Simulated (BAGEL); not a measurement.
**CH6B2O (SMILES BBOC): HF/def2-SVP (density fitting with qzvpp-jkfit)**

What is the vertical ionisation energy of CH6B2O at HF/def2-SVP (density fitting with qzvpp-jkfit)? 

The calculation is run with BAGEL 1.2.2.

2 further runs of the same task are left out: 2 set aside as unsound or not needed.

## Step 1: The system as given

CH6B2O has 10 atoms, charge 0, and is taken as a singlet. As SMILES, `BBOC`. Geometry: relaxed at GFN2-xTB. This is one conformer, not always the lowest.

Bond lengths: B1–B2 1.660 Å, B2–O3 1.336 Å, O3–C4 1.404 Å, B1–H5 1.174 Å, B1–H6 1.174 Å, B2–H7 1.187 Å, C4–H8 1.093 Å, C4–H9 1.095 Å, C4–H10 1.093 Å. Some angles: B1–B2–O3 129.9°, B2–O3–C4 124.1°, B1–B2–H7 119.0°, O3–B2–H7 111.1°, B2–B1–H5 122.4°, B2–B1–H6 122.4°, O3–C4–H8 108.8°, O3–C4–H9 111.8°, O3–C4–H10 108.8°, H5–B1–H6 115.0°.

## Step 2: The energy at HF/def2-SVP (density fitting with qzvpp-jkfit)

File job.json:

```json
{ "bagel": [

{
  "title": "molecule",
  "basis": "svp",
  "df_basis": "qzvpp-jkfit",
  "angstrom": true,
  "geometry": [
    { "atom": "B", "xyz": [   -0.997520,    1.247270,   -0.592310 ] },
    { "atom": "B", "xyz": [   -0.069760,   -0.035430,   -1.093030 ] },
    { "atom": "O", "xyz": [    0.651460,   -0.903180,   -0.377500 ] },
    { "atom": "C", "xyz": [    0.754190,   -0.876310,    1.022200 ] },
    { "atom": "H", "xyz": [   -0.571180,    2.337470,   -0.508830 ] },
    { "atom": "H", "xyz": [   -2.145500,    1.145610,   -0.371070 ] },
    { "atom": "H", "xyz": [    0.006530,   -0.270910,   -2.253580 ] },
    { "atom": "H", "xyz": [    0.394020,   -1.828390,    1.420500 ] },
    { "atom": "H", "xyz": [    0.171990,   -0.057600,    1.457310 ] },
    { "atom": "H", "xyz": [    1.805790,   -0.758520,    1.296310 ] }
  ]
},
{ "title": "hf" },
{ "title": "print", "file": "orbitals.molden", "orbitals": true }

]}
```

Started as:

```bash
BAGEL_NUM_THREADS=1 BAGEL job.json > job.out
```

What it wrote:

```text
* using 1 threads per process

  ===============================================================
  ===============================================================

  *** Geometry ***

  { "atom" : "B", "xyz" : [     -1.885040,      2.356999,     -1.119304 ] },
  { "atom" : "B", "xyz" : [     -0.131827,     -0.066953,     -2.065527 ] },
  { "atom" : "O", "xyz" : [      1.231081,     -1.706763,     -0.713372 ] },
  { "atom" : "C", "xyz" : [      1.425213,     -1.655986,      1.931678 ] },
  { "atom" : "H", "xyz" : [     -1.079374,      4.417178,     -0.961549 ] },
  { "atom" : "H", "xyz" : [     -4.054407,      2.164889,     -0.701221 ] },
  { "atom" : "H", "xyz" : [      0.012340,     -0.511946,     -4.258649 ] },
  { "atom" : "H", "xyz" : [      0.744590,     -3.455156,      2.684356 ] },
  { "atom" : "H", "xyz" : [      0.325014,     -0.108848,      2.753917 ] },
  { "atom" : "H", "xyz" : [      3.412449,     -1.433395,      2.449671 ] },

  Number of auxiliary basis functions:      410

  Since a DF basis is specified, we compute 2- and 3-index integrals:
    o Being stored without compression. Storage requirement is 0.024 GB

  Number of basis functions:       86
  Number of electrons      :       30

    * METHOD: MOLECULE                             0.14

  *** RHF ***

  === Nuclear Repulsion ===
   100.8923637553

      * DIIS with orbital gradients will be used.

  === RHF iteration (svp) ===
      0       -165.31171487          0.01508097           0.03
      1       -165.41662957          0.00928152           0.03
      2       -165.45250047          0.00179022           0.03
      3       -165.45456077          0.00029688           0.03
      4       -165.45462138          0.00008922           0.03
      5       -165.45463100          0.00004114           0.03
      6       -165.45463372          0.00001812           0.03
      7       -165.45463428          0.00000521           0.03
      8       -165.45463432          0.00000118           0.03
      9       -165.45463432          0.00000054           0.03
     10       -165.45463432          0.00000018           0.03
     11       -165.45463432          0.00000004           0.03
     12       -165.45463432          0.00000002           0.03
     13       -165.45463432          0.00000001           0.03
    * SCF iteration converged.

    * Permanent dipole moment:
           (    0.004221,    -0.087416,    -0.708801) a.u.

    * METHOD: HF                                   0.54

    * METHOD: PRINT                                0.01

  ===============================================================
```

Run time: 0.88 s. Hardware: 1 thread of Arm Neoverse V2, shared host; peak memory 0.1 GiB.

## Step 3: The doublet cation, same level

File input.json:

```json
{ "bagel" : [

{
  "title" : "molecule",
  "basis" : "svp",
  "df_basis" : "qzvpp-jkfit",
  "angstrom" : true,
  "geometry" : [
    { "atom" : "B", "xyz" : [      -0.997520,       1.247270,      -0.592310 ] },
    { "atom" : "B", "xyz" : [      -0.069760,      -0.035430,      -1.093030 ] },
    { "atom" : "O", "xyz" : [       0.651460,      -0.903180,      -0.377500 ] },
    { "atom" : "C", "xyz" : [       0.754190,      -0.876310,       1.022200 ] },
    { "atom" : "H", "xyz" : [      -0.571180,       2.337470,      -0.508830 ] },
    { "atom" : "H", "xyz" : [      -2.145500,       1.145610,      -0.371070 ] },
    { "atom" : "H", "xyz" : [       0.006530,      -0.270910,      -2.253580 ] },
    { "atom" : "H", "xyz" : [       0.394020,      -1.828390,       1.420500 ] },
    { "atom" : "H", "xyz" : [       0.171990,      -0.057600,       1.457310 ] },
    { "atom" : "H", "xyz" : [       1.805790,      -0.758520,       1.296310 ] }
  ]
},

{ "title" : "uhf", "charge" : 1, "nopen" : 1 },

{ "title" : "print", "file" : "orbitals.molden", "orbitals" : true }

]}
```

Started as:

```bash
BAGEL_NUM_THREADS=1 BAGEL input.json > input.out
```

What it wrote:

```text
* using 1 threads per process

  ===============================================================
  ===============================================================

  *** Geometry ***

  { "atom" : "B", "xyz" : [     -1.885040,      2.356999,     -1.119304 ] },
  { "atom" : "B", "xyz" : [     -0.131827,     -0.066953,     -2.065527 ] },
  { "atom" : "O", "xyz" : [      1.231081,     -1.706763,     -0.713372 ] },
  { "atom" : "C", "xyz" : [      1.425213,     -1.655986,      1.931678 ] },
  { "atom" : "H", "xyz" : [     -1.079374,      4.417178,     -0.961549 ] },
  { "atom" : "H", "xyz" : [     -4.054407,      2.164889,     -0.701221 ] },
  { "atom" : "H", "xyz" : [      0.012340,     -0.511946,     -4.258649 ] },
  { "atom" : "H", "xyz" : [      0.744590,     -3.455156,      2.684356 ] },
  { "atom" : "H", "xyz" : [      0.325014,     -0.108848,      2.753917 ] },
  { "atom" : "H", "xyz" : [      3.412449,     -1.433395,      2.449671 ] },

  Number of auxiliary basis functions:      410

  Since a DF basis is specified, we compute 2- and 3-index integrals:
    o Being stored without compression. Storage requirement is 0.024 GB

  Number of basis functions:       86
  Number of electrons      :       30

    * METHOD: MOLECULE                             0.14

  *** Open-shell HF ***

  === Nuclear Repulsion ===
   100.8923637553

      * DIIS with orbital gradients will be used.

  === UHF iteration (svp) ===
      0       -164.94181498          0.02967085           0.06
      1       -165.03633525          0.02239798           0.06
      2       -165.06097837          0.01639767           0.06
      3       -165.09182536          0.00134281           0.06
      4       -165.09246994          0.00039207           0.06
      5       -165.09254995          0.00018871           0.06
      6       -165.09258387          0.00005469           0.06
      7       -165.09258939          0.00001573           0.06
      8       -165.09259054          0.00000753           0.06
      9       -165.09259104          0.00000602           0.06
     10       -165.09259118          0.00000470           0.06
     11       -165.09259132          0.00000400           0.06
     12       -165.09259140          0.00000197           0.06
     13       -165.09259140          0.00000090           0.06
     14       -165.09259141          0.00000047           0.06
     15       -165.09259142          0.00000024           0.06
     16       -165.09259142          0.00000014           0.06
     17       -165.09259142          0.00000006           0.06
     18       -165.09259142          0.00000004           0.06
     19       -165.09259142          0.00000002           0.06
     20       -165.09259142          0.00000001           0.06
    * SCF iteration converged.

    * S^2 (UHF) is 0.7720

    * Permanent dipole moment:
           (    0.818164,    -1.031466,     0.407409) a.u.

    * METHOD: UHF                                  1.42

    * METHOD: PRINT                                0.01

  ===============================================================
```

Run time: 1.8 s. Hardware: 1 thread of Arm Neoverse V2, shared host; peak memory 0.1 GiB.

## Step 4: Outcome

At HF/def2-SVP (density fitting with qzvpp-jkfit):

| quantity | value |
| --- | --- |
| singlet CH6B2O: total energy | -165.45463 Eh |
| singlet CH6B2O: dipole moment | 1.82 D |
| singlet CH6B2O: HOMO energy | -11.13 eV |
| singlet CH6B2O: LUMO energy | 1.97 eV |
| singlet CH6B2O: HOMO–LUMO gap | 13.10 eV |
| doublet cation: total energy | -165.09259 Eh |
| doublet cation: ⟨S²⟩ | 0.772 |
| vertical ionisation energy (to the doublet cation) | 9.852 eV |

What this shows: Removing an electron at fixed nuclei costs 9.85 eV (227 kcal/mol). The negative HOMO energy of the first species, 11.13 eV, lies 1.28 eV above that difference.
